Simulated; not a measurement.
# ZrTi15C16: gaps at several levels of theory, part 3 of 4

Aim: the gap, band edges and levels at named points of ZrTi15C16.

DFT PBEsol, scalar-relativistic, plane waves, PAW.

### Step 4. Full relaxation

File input.yaml:

```yaml
crystal:
  lattice:
    - [-4.3204030417, 4.3204030417, -4.3204030417]
    - [4.3204030417, 4.3204030417, 4.3204030417]
    - [4.3204030417, -4.3204030417, -4.3204030417]
  atoms:
    - { symbol: Zr, position: [0.25, 0.0, 0.75] }
    - { symbol: Ti, position: [-0.0014313707, 0.2514313707, 0.75] }
    - { symbol: Ti, position: [0.5014313707, 0.0, 0.4985686293] }
    - { symbol: Ti, position: [0.75, 0.5, 0.75] }
    - { symbol: Ti, position: [0.25, 0.2514313707, 0.4985686293] }
    - { symbol: Ti, position: [0.5014313707, 0.7485686293, 0.75] }
    - { symbol: Ti, position: [-0.0014313707, 0.4971372586, 0.4985686293] }
    - { symbol: Ti, position: [0.75, 0.0, 0.25] }
    - { symbol: Ti, position: [0.5014313707, 0.2514313707, 0.2528627414] }
    - { symbol: Ti, position: [0.7471372586, 0.7485686293, 0.4985686293] }
    - { symbol: Ti, position: [-0.0014313707, 0.0, 0.0014313707] }
    - { symbol: Ti, position: [0.25, 0.5, 0.25] }
    - { symbol: Ti, position: [-0.0014313707, 0.7485686293, 0.2471372586] }
    - { symbol: Ti, position: [0.7528627414, 0.2514313707, 0.0014313707] }
    - { symbol: Ti, position: [0.5014313707, 0.5028627414, 0.0014313707] }
    - { symbol: Ti, position: [0.25, 0.7485686293, 0.0014313707] }
    - { symbol: C, position: [0.25, 0.5, 0.75] }
    - { symbol: C, position: [-0.0067608992, 0.7432391008, 0.75] }
    - { symbol: C, position: [0.5, 0.5, 0.5] }
    - { symbol: C, position: [0.75, 0.0, 0.75] }
    - { symbol: C, position: [0.25, 0.7432391008, 0.4932391008] }
    - { symbol: C, position: [0.5067608992, 0.2567608992, 0.75] }
    - { symbol: C, position: [-0.0067608992, 0.0, 0.4932391008] }
    - { symbol: C, position: [0.75, 0.5, 0.25] }
    - { symbol: C, position: [0.5, 0.75, 0.25] }
    - { symbol: C, position: [0.75, 0.25, 0.5] }
    - { symbol: C, position: [0.0, 0.5, 0.0] }
    - { symbol: C, position: [0.25, 0.0, 0.25] }
    - { symbol: C, position: [0.0, 0.25, 0.25] }
    - { symbol: C, position: [0.75, 0.75, 0.0] }
    - { symbol: C, position: [0.5067608992, 0.0, 0.0067608992] }
    - { symbol: C, position: [0.25, 0.2567608992, 0.0067608992] }
basis:
  ecutwfc: 420
kpoints:
  mp_grid: { grid: [6, 6, 6] }
hamiltonian:
  xc: pbesol
scf:
  occupations: { method: gaussian, width: 0.1 }
output:
  forces: true
  stress: true
  eigenvalues: true
  write_density: true
  write_potential: true
  elf: true
  volumetric_format: npy
relax:
  adjacent_minimum: "off"
  f_tol: 0.005
  max_steps: 80
  cell: { stress_tol: 0.05 }
```

Command:

```console
$ dft run input.yaml --threads 4 --pin off --max-ram 10240MiB --backend cpu --events-out ev --progress --plain --runs-dir out
```

The program printed:

```text
Warning: RAYON_NUM_THREADS=4 ignored (pool sized by the plan → 4); use --threads N
Engine: dft, x86_64-unknown-linux-gnu
Pseudopotentials: kind: paw
Pseudopotential: Zr, paw, valence charge 12, recommended cutoff 420 eV (normal), Zr.paw
Pseudopotential: Ti, paw, valence charge 12, recommended cutoff 420 eV (normal), Ti.paw
Pseudopotential: C, paw, valence charge 4, recommended cutoff 420 eV (normal), C.paw
Functional definition: PBEsol
  exchange = pbesol_x
  correlation = pbesol_c
Crystal: 32 atoms, lattice volume = 322.577 Å³
Basis set: ecut = 420 eV, 6363 PW (Γ), exchange–correlation on 108×108×108 points (8 copies of the dense FFT grid, shifted against one another)
Bands: 160, of which v1, the nominal top of the filled ones, is band 128 counted from 1 (127 counted from 0)
Symmetry: 48 space group operations
Space group: Im-3m (ITA 229), of the structure as read, at distance tolerance 6.9e-5 Å
k-points: 16 of 216
Non-local potential: Zr, projectors of the file, l = 0: 3, l = 1: 2, l = 2: 2, l = 3: 2
Non-local potential: Ti, projectors of the file, l = 0: 3, l = 1: 2, l = 2: 3, l = 3: 1
Non-local potential: C, projectors of the file, l = 0: 2, l = 1: 2, l = 2: 1
PAW form: soft (Blöchl's): semilocal exchange-correlation on the pseudo side does not see the compensation charge
PAW frozen core: Zr, regenerated for the run's functional, and the local potential with it (the file was generated under x = pbe(κ = 0.804, μ = 0.2195149727645171), c = pbe(β = 0.06672455060314922))
PAW frozen core: Ti, regenerated for the run's functional, and the local potential with it (the file was generated under x = pbe(κ = 0.804, μ = 0.2195149727645171), c = pbe(β = 0.06672455060314922))
PAW frozen core: C, regenerated for the run's functional, and the local potential with it (the file was generated under x = pbe(κ = 0.804, μ = 0.2195149727645171), c = pbe(β = 0.06672455060314922))
PAW one-centre angular grid: Zr, 590 points (default); XC on 64 Gauss nodes
PAW one-centre angular grid: Ti, 590 points (default); XC on 64 Gauss nodes
PAW one-centre angular grid: C, 110 points (default); XC on 64 Gauss nodes
Initial density: superposition of atomic densities (neutral atoms: chi_scale 0, normalization atom), corrected by the library's trained network
Initial wavefunctions: pseudopotential atomic-orbital guess
Functional: x = pbesol(κ = 0.804, μ = 0.12345679012345678), c = pbesol(β = 0.046)
SCF iter   1: F=—  HF=-45212.946401 eV  |F-HF|=—  |Δ(HF+E_count)|=         —  Δρ=1.07e-2  dr2=4.26e-1  ethr=1.77e-3  ⟨swp⟩=4.0  Hψ=9239  notcnv=0
preconditioner: auto → Kerker (q_TF=auto, 2.625 Å⁻¹)  [metal: Δε(μ)=0.070 eV  Ē_g=6.808 eV  σ=0.100 eV  W_gap=0.38  n_scr=86 (ndim 8)  ℏωp=23.4 eV  f_vac=0.000  D(μ)=4.53/eV (n_scr^D=18)]
SCF iter   2: F=—  HF=-45212.861114 eV  |F-HF|=—  |Δ(HF+E_count)|=   8.53e-2  Δρ=4.30e-3  dr2=6.13e-2  ethr=1.67e-4  ⟨swp⟩=2.0  Hψ=3417  notcnv=0
SCF iter   3: F=—  HF=-45212.845480 eV  |F-HF|=—  |Δ(HF+E_count)|=   1.56e-2  Δρ=6.48e-4  dr2=8.13e-4  ethr=2.39e-5  ⟨swp⟩=2.0  Hψ=3200  notcnv=0
SCF iter   4: F=—  HF=-45212.845546 eV  |F-HF|=—  |Δ(HF+E_count)|=   6.54e-5  Δρ=1.82e-4  dr2=4.90e-5  ethr=3.18e-7  ⟨swp⟩=2.0  Hψ=2950  notcnv=0
SCF iter   5: F=—  HF=-45212.845415 eV  |F-HF|=—  |Δ(HF+E_count)|=   1.31e-4  Δρ=2.39e-5  dr2=2.18e-6  ethr=1.92e-8  ⟨swp⟩=2.0  Hψ=3881  notcnv=0
SCF iter   6: F=-45212.845414 eV  HF=-45212.845414 eV  |F-HF|=5.15e-8  |Δ(HF+E_count)|=   7.11e-8  Δρ=3.93e-6  dr2=6.80e-8  ethr=3.91e-11  ⟨swp⟩=11.1  Hψ=17128  notcnv=0
SCF 1 converged in 6 iterations: F = -45212.845414 eV  dr2 = 6.80e-8
relax step   1: F+E_penalty+E_count = -45212.84541442 eV  Δ(F+E_penalty+E_count) = +0.000e0 eV  max|allowed force component| = 4.019e-3 eV/Å  Δτ_max = 0.0000 Å  P = +0.049 GPa  Ω = 322.577 Å³  (6 SCF iters, dr2 threshold 1.00e-7 eV, accepted)
Initial density: handed on by an earlier stage of this run
Initial wavefunctions: pseudopotential atomic-orbital guess (no wavefunctions were taken with the density)
iter 1 solved again at ethr=8.19e-9 eV; its pass at ethr=3.10e-3 eV (dr2=2.10e-5 eV) is discarded
SCF iter   1: F=—  HF=-45212.845414 eV  |F-HF|=—  |Δ(HF+E_count)|=         —  Δρ=3.94e-6  dr2=6.82e-8  ethr=8.19e-9  ⟨swp⟩=3.6  Hψ=16549  notcnv=0
preconditioner: auto → Kerker (q_TF=auto, 2.625 Å⁻¹)  [metal: Δε(μ)=0.059 eV  Ē_g=6.851 eV  σ=0.100 eV  W_gap=0.32  n_scr=86 (ndim 8)  ℏωp=23.4 eV  f_vac=0.000  D(μ)=4.65/eV (n_scr^D=18)]
SCF iter   2: F=—  HF=-45212.845414 eV  |F-HF|=—  |Δ(HF+E_count)|=   8.18e-7  Δρ=2.11e-6  dr2=2.05e-8  ethr=2.67e-11  ⟨swp⟩=2.0  Hψ=4339  notcnv=0
SCF iter   3: F=—  HF=-45212.845414 eV  |F-HF|=—  |Δ(HF+E_count)|=   2.98e-9  Δρ=5.74e-7  dr2=1.50e-9  ethr=7.99e-12  ⟨swp⟩=2.0  Hψ=3118  notcnv=0
iter 4 did not close the SCF: its close was put off for the readings that it lacked (scf_convergence_deferred on its scf_iter line)
SCF iter   4: F=-45212.845414 eV  HF=-45212.845414 eV  |F-HF|=2.18e-11  |Δ(HF+E_count)|=  3.78e-10  Δρ=7.79e-8  dr2=2.84e-11  ethr=1.00e-12  ⟨swp⟩=2.1  Hψ=3200  notcnv=0
iter 5 did not close the SCF: its close was put off for the readings that it lacked (scf_convergence_deferred on its scf_iter line)
SCF iter   5: F=-45212.845414 eV  HF=-45212.845414 eV  |F-HF|=1.46e-11  |Δ(HF+E_count)|=    0.00e0  Δρ=2.96e-8  dr2=1.93e-12  ethr=1.00e-12  ⟨swp⟩=1.0  Hψ=2560  notcnv=0
iter 6 did not close the SCF: its close was put off for the readings that it lacked (scf_convergence_deferred on its scf_iter line)
SCF iter   6: F=-45212.845414 eV  HF=-45212.845414 eV  |F-HF|=0.00e0  |Δ(HF+E_count)|=    0.00e0  Δρ=1.17e-8  dr2=5.36e-13  ethr=1.00e-12  ⟨swp⟩=1.0  Hψ=2560  notcnv=0
iter 7 did not close the SCF: its close was put off for the readings that it lacked (scf_convergence_deferred on its scf_iter line)
SCF iter   7: F=-45212.845414 eV  HF=-45212.845414 eV  |F-HF|=0.00e0  |Δ(HF+E_count)|=    0.00e0  Δρ=3.23e-9  dr2=3.85e-14  ethr=1.00e-12  ⟨swp⟩=1.0  Hψ=2560  notcnv=0
SCF iter   8: F=-45212.845414 eV  HF=-45212.845414 eV  |F-HF|=1.46e-11  |Δ(HF+E_count)|=    0.00e0  Δρ=6.37e-10  dr2=1.77e-15  ethr=1.00e-12  ⟨swp⟩=2.6  Hψ=7210  notcnv=0
SCF 2 converged in 8 iterations: F = -45212.845414 eV  dr2 = 1.77e-15
relax step   2: F+E_penalty+E_count = -45212.84541446 eV  Δ(F+E_penalty+E_count) = -3.983e-8 eV  max|allowed force component| = 4.059e-3 eV/Å  Δτ_max = 0.0000 Å  P = +0.049 GPa  Ω = 322.577 Å³  stress off target by 4.92e-2 GPa  SCF on the basis re-selected at this cell (its energy is not comparable with the rows above)  (8 SCF iters)
basis re-selected at this cell: Δ(F+E_penalty+E_count) = -3.983e-8 eV, ΔP = +0.000 GPa vs the last step (what re-selecting the basis moved, of the pressure what is left beyond the Pulay correction that the steps carried, after the strain that the cell walked since its last selection, with what the two solves' SCF thresholds leave and, on support functions, any second-order correction that the steps lacked; it is no measure of the basis error at this ecutwfc). This SCF's stress stands 4.92e-2 GPa from its target on what of the cell is left free (relax.cell.stress_tol is 5.00e-2 GPa) and its largest allowed force component is 4.06e-3 eV/Å (relax.f_tol is 5.00e-3 eV/Å): within both
SCF converged after 8 iterations
Free energy (F): -45212.845414 eV
Harris-Foulkes:  -45212.845414 eV  (|F-HF|=1.46e-11)
Internal energy: -45212.822146 eV  (E = F + TS)
E sigma→0 (E₀):  -45212.833780 eV
Entropy (-TS):   -0.023269 eV (-0.727 meV/atom)
Fermi energy:    15.023746 eV
--- Per-component energies (eV) ---
  E_band       = -1606.031362
  E_kinetic    = 5871.013284
  E_local      = -12041.497843  (includes V_loc(G=0)·N_el)
  E_nonlocal   = 606.913003
  E_hartree    = 4841.196139
  E_xc         = -2410.929616
  E_vxc        = -3011.427804  (∫ρ·V_xc dr)
  E_paw        = -19739.487859  (= ΣΔE_a)
  E_vpaw       = -2713.426352  (= ΣTr[D̂ρ^β])
  E_aug_tail   = 0.002071  (compensation charges beyond the density's cutoff)
  E_ewald      = -22342.625417
  E_core_change = 2.594093  (= ΣΔE_core)
  E_smearing   = -0.023269  (= −TS)
  E_closure    = -0.000000  (closes the sum)
  Σ components = -45212.845414   (vs F -45212.845414, Δ=0.00e0)
--- Forces (eV/Å), atoms counted from 1 ---
  atom   1  Zr     0.00000000     0.00000000    -0.00000000
  atom   2  Ti    -0.00076242    -0.00000000    -0.00076242
  atom   3  Ti     0.00076242    -0.00076242    -0.00000000
  atom   4  Ti    -0.00000000     0.00000000    -0.00000000
  atom   5  Ti     0.00000000    -0.00076242    -0.00076242
  atom   6  Ti     0.00076242     0.00000000     0.00076242
  atom   7  Ti     0.00076242     0.00076242    -0.00000000
  atom   8  Ti     0.00000000    -0.00000000     0.00000000
  atom   9  Ti    -0.00076242    -0.00000000     0.00076242
  atom  10  Ti    -0.00000000     0.00076242    -0.00076242
  atom  11  Ti    -0.00076242     0.00076242     0.00000000
  atom  12  Ti    -0.00000000    -0.00000000    -0.00000000
  atom  13  Ti     0.00076242     0.00000000    -0.00076242
  atom  14  Ti     0.00000000    -0.00076242     0.00076242
  atom  15  Ti    -0.00076242    -0.00076242     0.00000000
  atom  16  Ti    -0.00000000     0.00076242     0.00076242
  atom  17  C      0.00000000     0.00000000    -0.00000000
  atom  18  C      0.00000000    -0.00405906     0.00000000
  atom  19  C      0.00000000     0.00000000     0.00000000
  atom  20  C      0.00000000    -0.00000000    -0.00000000
  atom  21  C     -0.00405906    -0.00000000    -0.00000000
  atom  22  C     -0.00000000     0.00405906    -0.00000000
  atom  23  C      0.00000000    -0.00000000     0.00405906
  atom  24  C      0.00000000    -0.00000000     0.00000000
  atom  25  C     -0.00000000     0.00000000    -0.00000000
  atom  26  C     -0.00000000    -0.00000000    -0.00000000
  atom  27  C      0.00000000    -0.00000000    -0.00000000
  atom  28  C      0.00000000    -0.00000000     0.00000000
  atom  29  C      0.00000000     0.00000000    -0.00000000
  atom  30  C     -0.00000000     0.00000000     0.00000000
  atom  31  C     -0.00000000     0.00000000    -0.00405906
  atom  32  C      0.00405906     0.00000000    -0.00000000
  max |Σ_I F_I| component: 1.73e-18 eV/Å
--- Stress (GPa, compression-positive) ---
        0.049172      -0.000000       0.000000
        0.000000       0.049172       0.000000
        0.000000      -0.000000       0.049172
  P = ⅓ Tr σ = 0.0492 GPa (0.492 kbar)
--- Band table (eV; the first three rows and the last of 16) ---
  k-point 0: bands = ["-41.2207", "-41.1590", "-41.1590", "-41.1590", "-41.1573", "-41.1573", "-41.1573", "-41.1555", "-41.1555", "-41.1555", "-41.1312", "-41.1312", "-41.0742", "-41.0742", "-41.0631", "-32.2597", "-17.8112", "-17.8112", "-17.8112", "-17.7473", "-17.7473", "-17.7473", "-17.7457", "-17.7457", "-17.7336", "-17.7202", "-17.7202", "-17.7202", "-17.6577", "-17.6577", "-17.6577", "-17.5875", "-17.5875", "-17.5783", "-17.5783", "-17.5783", "-17.5716", "-17.5716", "-17.5716", "-17.5651", "-17.5475", "-17.5475", "-17.5475", "-17.5138", "-17.5138", "-17.5138", "-17.4383", "-17.4383", "-17.4383", "-17.4255", "-17.4255", "-17.4255", "-17.4229", "-17.4189", "-17.4189", "-17.3786", "-17.3786", "-17.3786", "-17.3538", "-17.3538", "-17.3538", "-10.6324", "-10.6324", "-10.6324", "2.6144", "4.7881", "4.7881", "4.9122", "5.2592", "5.2592", "5.3482", "5.3482", "5.3482", "5.3521", "5.3521", "5.3521", "5.5334", "5.5853", "5.5853", "5.5853", "10.4656", "10.4656", "10.4877", "10.4877", "10.4877", "10.5306", "10.5306", "10.5306", "10.5883", "10.5883", "10.5883", "10.7529", "11.6287", "11.6287", "11.6287", "12.1520", "12.1520", "12.1520", "12.2001", "12.2274", "12.2274", "12.2342", "12.2342", "12.2342", "12.2748", "12.2748", "12.3561", "12.3561", "12.3561", "12.3936", "12.3936", "12.3936", "12.4302", "12.4302", "12.4302", "12.4467", "12.6171", "12.6171", "12.6171", "13.2651", "13.2651", "13.2651", "14.9486", "14.9486", "14.9486", "15.1130", "15.1130", "15.1130", "15.7074", "15.7074", "15.7074", "16.6851", "16.6851", "16.6851", "16.8368", "16.8368", "17.1092", "17.1590", "17.1590", "17.1590", "17.2023", "17.2023", "17.2023", "17.2215", "17.2215", "17.4352", "17.4352", "17.4352", "17.8091", "17.9055", "17.9055", "18.1733", "18.2184", "18.2184", "18.2184", "18.2371", "18.2371", "18.2371", "18.3880", "18.3880"]
[... 3 lines left out ...]
--- Relaxed structure (1 steps of the walk, 1 accepted, 1 SCFs on fresh bases) ---
  F+E_penalty+E_count = -45212.84541446 eV   max|allowed force component| = 4.059e-3 eV/Å   (the final SCF, on the basis selected at the relaxed cell)
  cell:  # Å, volume = 322.5765 Å³
    - [-4.3204030417, 4.3204030417, -4.3204030417]
    - [4.3204030417, 4.3204030417, 4.3204030417]
    - [4.3204030417, -4.3204030417, -4.3204030417]
  atoms:
    - { symbol: Zr, position: [0.25, 0.0, 0.7499999999999999] }
    - { symbol: Ti, position: [-0.0014313707000000175, 0.2514313707, 0.75] }
    - { symbol: Ti, position: [0.5014313707, 0.0, 0.4985686292999999] }
    - { symbol: Ti, position: [0.7499999999999998, 0.5, 0.7499999999999998] }
    - { symbol: Ti, position: [0.25000000000000006, 0.25143137069999993, 0.4985686292999999] }
    - { symbol: Ti, position: [0.5014313707, 0.7485686292999999, 0.7499999999999998] }
    - { symbol: Ti, position: [-0.0014313707000000225, 0.4971372585999999, 0.49856862929999984] }
    - { symbol: Ti, position: [0.7499999999999999, 0.0, 0.25] }
    - { symbol: Ti, position: [0.5014313707, 0.25143137069999993, 0.2528627414] }
    - { symbol: Ti, position: [0.7471372585999998, 0.7485686292999999, 0.4985686292999999] }
    - { symbol: Ti, position: [-0.0014313706999999998, 0.0, 0.0014313706999999998] }
    - { symbol: Ti, position: [0.24999999999999992, 0.4999999999999999, 0.24999999999999997] }
    - { symbol: Ti, position: [-0.0014313707000000175, 0.7485686292999999, 0.2471372585999999] }
    - { symbol: Ti, position: [0.7528627414, 0.2514313707, 0.0014313707000000175] }
    - { symbol: Ti, position: [0.5014313707, 0.5028627414, 0.0014313706999999998] }
    - { symbol: Ti, position: [0.25000000000000006, 0.7485686293, 0.0014313707000000175] }
    - { symbol: C, position: [0.24999999999999992, 0.49999999999999994, 0.7499999999999999] }
    - { symbol: C, position: [-0.006760899200000049, 0.7432391007999999, 0.7499999999999999] }
    - { symbol: C, position: [0.49999999999999994, 0.49999999999999994, 0.49999999999999994] }
    - { symbol: C, position: [0.7499999999999999, 0.0, 0.7499999999999999] }
    - { symbol: C, position: [0.24999999999999992, 0.7432391008, 0.49323910079999994] }
    - { symbol: C, position: [0.5067608992, 0.25676089919999995, 0.7499999999999999] }
    - { symbol: C, position: [-0.006760899200000059, 0.0, 0.4932391007999999] }
    - { symbol: C, position: [0.7499999999999999, 0.49999999999999994, 0.24999999999999994] }
    - { symbol: C, position: [0.49999999999999994, 0.7499999999999999, 0.24999999999999994] }
    - { symbol: C, position: [0.7499999999999998, 0.25, 0.4999999999999999] }
    - { symbol: C, position: [0.0, 0.49999999999999994, 0.0] }
    - { symbol: C, position: [0.24999999999999997, 0.0, 0.24999999999999997] }
    - { symbol: C, position: [0.0, 0.24999999999999997, 0.24999999999999997] }
    - { symbol: C, position: [0.7499999999999999, 0.7499999999999999, 0.0] }
    - { symbol: C, position: [0.5067608992, 0.0, 0.006760899200000031] }
    - { symbol: C, position: [0.24999999999999992, 0.2567608991999999, 0.006760899199999998] }
```

Wall time 2 min (4 threads of Intel Xeon at 2.50GHz (Skylake/Cascade Lake), shared host); peak memory 1.9 GiB.

Relaxation path:

```
step  E - E(step 1) (eV/cell)  largest force component (eV/Å)  pressure (GPa)  volume (Å³)
   1                   0.0000                          0.0040            0.05       322.58
   2                   0.0000                          0.0041            0.05       322.58
```

Step 1 is the start. Step 2 repeats the geometry before it on a plane-wave basis chosen anew for that cell, so its energy need not be comparable with the rows above.

|  | before | after | change |
| --- | --- | --- | --- |
| a (Å) | 7.483 | 7.483 | 0.0 % |
| b (Å) | 7.483 | 7.483 | 0.0 % |
| c (Å) | 7.483 | 7.483 | 0.0 % |
| volume (Å³/atom) | 10.08 | 10.08 | 0.0 % |
| shortest distance (Å) | 2.102 | 2.102 | 0.0 % |
| space group (0.01 Å) | Im-3m | Im-3m | same |

The run keeps the 48 symmetry operations of the start, so it could not have lowered the symmetry.

Density in a lattice plane of the grid's cell (edges 7.48 and 7.48 Å, at 0.000 of the third edge), which holds Zr and Ti and C.

Values in e/Å³, 12 rows by 12 columns:
```
 2.93  0.34  0.19  0.23  0.39  0.81  1.02  0.42  0.19  0.24  0.35  1.98
 0.18  0.19  0.60  2.78  2.12  0.39  0.24  0.19  0.42  1.07  0.89  0.34
 0.14  0.23  2.78  3.11  2.78  0.23  0.14  0.24  1.06  1.69  1.06  0.24
 0.24  0.39  2.12  2.78  0.60  0.19  0.18  0.34  0.89  1.07  0.42  0.19
 1.02  0.81  0.39  0.23  0.19  0.34  2.93  1.98  0.35  0.24  0.19  0.42
 1.67  1.02  0.24  0.14  0.18  2.93 10.11  3.39  0.18  0.14  0.26  1.16
 1.16  0.42  0.19  0.24  0.34  1.98  3.39  0.39  0.19  0.18  0.38  1.05
 0.26  0.19  0.42  1.06  0.89  0.35  0.18  0.19  0.40  3.10  1.98  0.38
 0.14  0.24  1.07  1.69  1.07  0.24  0.14  0.18  3.10  9.93  3.10  0.18
 0.18  0.35  0.89  1.06  0.42  0.19  0.26  0.38  1.98  3.10  0.40  0.19
 3.39  1.98  0.34  0.24  0.19  0.42  1.16  1.05  0.38  0.18  0.19  0.39
10.11  2.93  0.18  0.14  0.24  1.02  1.67  1.16  0.26  0.14  0.18  3.39
```
Columns run along the first of these edges and rows up along the second, over one cell in 12 and 12 even steps from the bottom left corner. Atoms in the plane (fractional): Zr at (0.25, 0.75), Ti at (0.50, 0.50), Ti at (0.75, 0.25), Ti at (1.00, 0.00), C at (0.75, 0.75), C at (0.99, 0.49), C at (0.25, 0.25), C at (0.51, 0.01).

ELF in the same plane.

Ten even steps from ' ' (0.00) to '@' (0.79):
```
++##--..::::....==%%@@%%**@@@@##--::----..--%%**
==::..::......::::==##@@@@@@**----++####==::++**
  ..::..::++%%@@%%==--**##++----**@@@@@@@@**::..
::::..::##@@##%%@@**..::--::--##@@@@++**@@@@++::
::....++@@**..**@@++....::--++@@@@==  ==@@@@++--
--::..**@@%%##@@##::..::::::++@@@@**++@@@@##--::
##**--==%%@@%%++::..::..  ..::**@@@@@@@@**----++
@@@@##==::::......::..::==**++::==####++----**@@
**%%@@%%==....::::..--##++**%%--..----::--##@@@@
  ++@@@@++::::::....##==  --##::..::::::**@@@@--
++@@@@##--::----..::##**++##==..::::..::**@@@@++
@@@@**----++####==::++**++::..::::..  ..::**@@@@
##++----**@@@@@@@@**::..  ..::::..::++**++--++%%
--::--##@@@@++**@@@@++::..::::..--##++**##--..--
::::++@@@@==  ==@@@@++::::::....**==  ==**....::
..::++@@@@**++@@@@##--::----..--##**++##--..::::
  ..::**@@@@@@@@**----++##%%++--++**++::..::::..
++**++::==####++----**@@@@@@@@**::..  ..::::..::
++**##::..----::--##@@@@++++@@@@**::..::::..==##
  ==##....::::::++@@@@++  --@@@@**::::::..::##--
```
Columns run along the first of these edges and rows up along the second, over one cell in 24 and 20 even steps from the bottom left corner. Atoms in the plane (fractional): Zr at (0.25, 0.75), Ti at (0.50, 0.50), Ti at (0.75, 0.25), Ti at (1.00, 0.00), C at (0.75, 0.75), C at (0.99, 0.49), C at (0.25, 0.25), C at (0.51, 0.01).

Both are smooth fields of the valence electrons: close to the nuclei they are not physical.

Maxima of ELF outside the ion cores: 0.80 in the shell around C, 0.7 Å from C; 0.80 beside C, off the lines to its neighbours, 0.8 Å from C.

(Part 3 of 4 ends here.)
